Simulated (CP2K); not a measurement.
# CHClGeNO (SMILES O=C=[N][GeH][Cl]) at UPBE/DZVP-MOLOPT-SR-GTH (core potential)

What is the energy change on altering one bond length of CHClGeNO at UPBE/DZVP-MOLOPT-SR-GTH (core potential)? 

Program for the calculation: CP2K 2026.2.

## Step 1: The system as given

The species is CHClGeNO (6 atoms), meant as a doublet with charge 0. SMILES: `O=C=[N][GeH][Cl]`. The coordinates come from a PBE0-D4/def2-TZVP relaxation. This is one conformer, not always the lowest.

Bond lengths: O1–C2 1.162 Å, C2–N3 1.206 Å, N3–Ge4 1.830 Å, Ge4–Cl5 2.157 Å, Ge4–H6 1.549 Å. Angles: O1–C2–N3 176.3°, C2–N3–Ge4 138.6°, N3–Ge4–Cl5 107.6°, N3–Ge4–H6 105.4°, Cl5–Ge4–H6 108.2°.

## Step 2: A single-point energy at UPBE/DZVP-MOLOPT-SR-GTH (core potential)

File calc.inp:

```
&GLOBAL
    PROJECT calc
    RUN_TYPE ENERGY
    PRINT_LEVEL MEDIUM
&END GLOBAL

&FORCE_EVAL
    METHOD QUICKSTEP
    &DFT
        BASIS_SET_FILE_NAME BASIS_MOLOPT
        POTENTIAL_FILE_NAME GTH_POTENTIALS
        MULTIPLICITY 2
        UKS T
        &QS
            METHOD GPW
            EPS_DEFAULT 1.0E-10
        &END QS
        &MGRID
            CUTOFF 400
            REL_CUTOFF 50
            NGRIDS 4
        &END MGRID
        &POISSON
            PERIODIC NONE
            POISSON_SOLVER MULTIPOLE
        &END POISSON
        ! self-consistent field
        &SCF
            SCF_GUESS ATOMIC
            EPS_SCF 1.0E-06
            MAX_SCF 30
            &OT
                MINIMIZER DIIS
                PRECONDITIONER FULL_SINGLE_INVERSE
            &END OT
            &OUTER_SCF
                EPS_SCF 1.0E-06
                MAX_SCF 5
            &END OUTER_SCF
        &END SCF
        &XC
            &XC_FUNCTIONAL PBE
            &END XC_FUNCTIONAL
        &END XC
        ! extra output
        &PRINT
            &MOMENTS
                PERIODIC F
                REFERENCE COM
                MAX_MOMENT 1
            &END MOMENTS
            &MO_CUBES
                NLUMO 3
                NHOMO -1
                WRITE_CUBE F
            &END MO_CUBES
            &HIRSHFELD OFF
            &END HIRSHFELD
        &END PRINT
    &END DFT
    &SUBSYS
        &CELL
            ABC 9.9 9.7 11.2
            PERIODIC NONE
        &END CELL
        &COORD
            O      0.024100    -1.617100    -2.245100
            C     -0.242900    -1.020000    -1.284700
            N     -0.575200    -0.454300    -0.273000
            Ge    -0.153300     1.067300     0.651100
            Cl     1.946900     0.976200     1.132800
            H     -0.957700     0.983900     1.972700
        &END COORD
        &TOPOLOGY
            &CENTER_COORDINATES
            &END CENTER_COORDINATES
        &END TOPOLOGY
        &KIND O
            BASIS_SET DZVP-MOLOPT-SR-GTH-q6
            POTENTIAL GTH-PBE-q6
        &END KIND
        &KIND C
            BASIS_SET DZVP-MOLOPT-SR-GTH-q4
            POTENTIAL GTH-PBE-q4
        &END KIND
        &KIND N
            BASIS_SET DZVP-MOLOPT-SR-GTH-q5
            POTENTIAL GTH-PBE-q5
        &END KIND
        &KIND Ge
            BASIS_SET DZVP-MOLOPT-SR-GTH-q4
            POTENTIAL GTH-PBE-q4
        &END KIND
        &KIND Cl
            BASIS_SET DZVP-MOLOPT-SR-GTH-q7
            POTENTIAL GTH-PBE-q7
        &END KIND
        &KIND H
            BASIS_SET DZVP-MOLOPT-SR-GTH-q1
            POTENTIAL GTH-PBE-q1
        &END KIND
    &END SUBSYS
&END FORCE_EVAL
```

Launch:

```sh
$ OMP_NUM_THREADS=1 cp2k.psmp -i calc.inp > calc.out 2>&1
```

The program printed, shortened:

```text
CP2K| version string:                                       CP2K version 2026.2
[...]
 GLOBAL| Method name                                                        CP2K
[...]
 GLOBAL| Run type                                                         ENERGY
[...]
 DFT| Spin unrestricted (spin-polarized) Kohn-Sham calculation               UKS
 DFT| Multiplicity                                                             2
[...]
 DFT| Charge                                                                   0
[...]
 FUNCTIONAL| PBE:
 QS| Method:                                                                 GPW
[...]
 QS| Density cutoff [a.u.]:                                                200.0
[...]
 QS| Relative density cutoff [a.u.]:                                        25.0
[...]
                             - Atoms:                                          6
[...]
                             - Spherical basis functions:                     70
[...]
 Number of electrons:                                                         14
[...]
     1 OT DIIS     0.80E-01    1.5     0.07551943       -49.0149378699 -4.90E+01
[...]
     8 OT DIIS     0.80E-01    1.6     0.00000073       -51.1299825331 -7.09E-10
  *** SCF run converged in     8 steps ***
[...]
  Overlap energy of the core charge distribution:               0.00000436880019
  Self energy of the core charge distribution:               -123.19443980245228
  Core Hamiltonian energy:                                     33.56664104957841
  Hartree energy:                                              50.63934383160056
  Exchange-correlation energy:                                -12.14153198057733
  Total energy:                                               -51.12998253305044
[...]
                     Mulliken Population Analysis
 #  Atom  Element  Kind  Atomic population (alpha,beta) Net charge  Spin moment
       1     O        1         3.082553     3.039379    -0.121933     0.043174
       2     C        2         1.802240     1.772615     0.425146     0.029625
       3     N        3         2.798465     2.763949    -0.562414     0.034516
       4     Ge       4         2.117466     1.459353     0.423181     0.658113
       5     Cl       5         3.679039     3.569057    -0.248096     0.109982
       6     H        6         0.520237     0.395647     0.084117     0.124590
 # Total charge and spin       14.000000    13.000000     0.000000     1.000000
[...]
  Dipole moment [Debye]
    X= -0.1450162E+01 Y=  0.1686447E+01 Z=  0.1149521E+01  Total=      2.5036916
[...]
 HOMO - LUMO gap [eV] :    2.999665
 ENERGY| Total FORCE_EVAL ( QS ) energy [hartree]            -51.129982533050438
[...]
```

Run time: 64 s. Hardware: 1 thread of Arm Neoverse V2, shared host; peak memory 1 GiB.

## Step 3: The distorted shape

File job.inp:

```
&GLOBAL
   PROJECT job
   RUN_TYPE ENERGY
   PRINT_LEVEL MEDIUM
&END GLOBAL

&FORCE_EVAL
   METHOD QUICKSTEP
   &DFT
      BASIS_SET_FILE_NAME BASIS_MOLOPT
      POTENTIAL_FILE_NAME GTH_POTENTIALS
      CHARGE 0
      MULTIPLICITY 2
      UNRESTRICTED_KOHN_SHAM T
      &QS
         METHOD GPW
         EPS_DEFAULT 1.0E-10
      &END QS
      &MGRID
         CUTOFF 400
         REL_CUTOFF 50
         NGRIDS 4
      &END MGRID
      &POISSON
         PERIODIC NONE
         POISSON_SOLVER MULTIPOLE
      &END POISSON
      &SCF
         SCF_GUESS ATOMIC
         EPS_SCF 1.0E-06
         MAX_SCF 30
         &OT ON
            MINIMIZER DIIS
            PRECONDITIONER FULL_SINGLE_INVERSE
         &END OT
         &OUTER_SCF
            EPS_SCF 1.0E-06
            MAX_SCF 5
         &END OUTER_SCF
      &END SCF
      &XC
         &XC_FUNCTIONAL PBE
         &END XC_FUNCTIONAL
      &END XC
      &PRINT
         &MOMENTS
            PERIODIC F
            REFERENCE COM
            MAX_MOMENT 1
         &END MOMENTS
         &MO_CUBES
            NLUMO 3
            NHOMO -1
            WRITE_CUBE F
         &END MO_CUBES
         &HIRSHFELD OFF
         &END HIRSHFELD
      &END PRINT
   &END DFT
   &SUBSYS
      &CELL
         ABC [angstrom] 11 9.7 11.2
         PERIODIC NONE
      &END CELL
      &COORD
         O      4.504444     3.507800     3.491100
         C      4.237443     4.104900     4.451500
         N      3.905144     4.670600     5.463200
         Ge     4.327044     6.192200     6.387300
         Cl     7.477356     6.055549     7.109853
         H      3.522644     6.108800     7.708900
      &END COORD
      &KIND O
         BASIS_SET DZVP-MOLOPT-SR-GTH-q6
         POTENTIAL GTH-PBE-q6
      &END KIND
      &KIND C
         BASIS_SET DZVP-MOLOPT-SR-GTH-q4
         POTENTIAL GTH-PBE-q4
      &END KIND
      &KIND N
         BASIS_SET DZVP-MOLOPT-SR-GTH-q5
         POTENTIAL GTH-PBE-q5
      &END KIND
      &KIND Ge
         BASIS_SET DZVP-MOLOPT-SR-GTH-q4
         POTENTIAL GTH-PBE-q4
      &END KIND
      &KIND Cl
         BASIS_SET DZVP-MOLOPT-SR-GTH-q7
         POTENTIAL GTH-PBE-q7
      &END KIND
      &KIND H
         BASIS_SET DZVP-MOLOPT-SR-GTH-q1
         POTENTIAL GTH-PBE-q1
      &END KIND
   &END SUBSYS
&END FORCE_EVAL
```

Launch:

```sh
$ OMP_NUM_THREADS=1 cp2k.psmp -i job.inp > job.out 2>&1
```

The program printed, shortened:

```text
CP2K| version string:                                       CP2K version 2026.2
[...]
 GLOBAL| Method name                                                        CP2K
[...]
 GLOBAL| Run type                                                         ENERGY
[...]
 DFT| Spin unrestricted (spin-polarized) Kohn-Sham calculation               UKS
 DFT| Multiplicity                                                             2
[...]
 DFT| Charge                                                                   0
[...]
 FUNCTIONAL| PBE:
 QS| Method:                                                                 GPW
[...]
 QS| Density cutoff [a.u.]:                                                200.0
[...]
 QS| Relative density cutoff [a.u.]:                                        25.0
[...]
                             - Atoms:                                          6
[...]
                             - Spherical basis functions:                     70
[...]
 Number of electrons:                                                         14
[...]
     1 OT DIIS     0.80E-01    2.0     0.07592248       -49.0854005931 -4.91E+01
[...]
    27 OT DIIS     0.80E-01    2.2     0.00000088       -51.0631998932 -8.20E-10
  *** SCF run converged in    27 steps ***
[...]
  Overlap energy of the core charge distribution:               0.00000435613333
  Self energy of the core charge distribution:               -123.19443980245228
  Core Hamiltonian energy:                                     33.35677810391819
  Hartree energy:                                              50.80582582898105
  Exchange-correlation energy:                                -12.03136837976034
  Total energy:                                               -51.06319989318005
[...]
  Dipole moment [Debye]
    X= -0.4820740E+01 Y=  0.1099377E+01 Z= -0.5076468E-01  Total=      4.9447688
[...]
 HOMO - LUMO gap [eV] :    0.389390
 ENERGY| Total FORCE_EVAL ( QS ) energy [hartree]            -51.063199893180048
[...]
```

Run time: 2.1 min. Hardware: 1 thread of Arm Neoverse V2, shared host; peak memory 1.1 GiB.

## Step 4: Summary of results

Level: UPBE/DZVP-MOLOPT-SR-GTH (core potential).

| quantity | value |
| --- | --- |
| first shape: total energy | -51.12998 Eh |
| first shape: dipole moment | 2.50 D |
| first shape: HOMO energy (highest over α and β) | -5.78 eV |
| first shape: LUMO energy (lowest over α and β) | -4.43 eV |
| first shape: ⟨S²⟩ | 0.752 |
| distorted shape: total energy | -51.06320 Eh |
| distorted shape: dipole moment | 4.94 D |
| distorted shape: HOMO energy (highest over α and β) | -6.25 eV |
| distorted shape: LUMO energy (lowest over α and β) | -5.86 eV |
| distorted shape: ⟨S²⟩ | 0.762 |
| energy change with the Ge4–Cl5 bond stretched from 2.157 to 3.235 Å | 1.817 eV |

What this shows: With the Ge4–Cl5 bond stretched from 2.157 to 3.235 Å the energy rises by 1.82 eV (42 kcal/mol). The first shape isn't relaxed at this level, so the change isn't measured from a minimum.
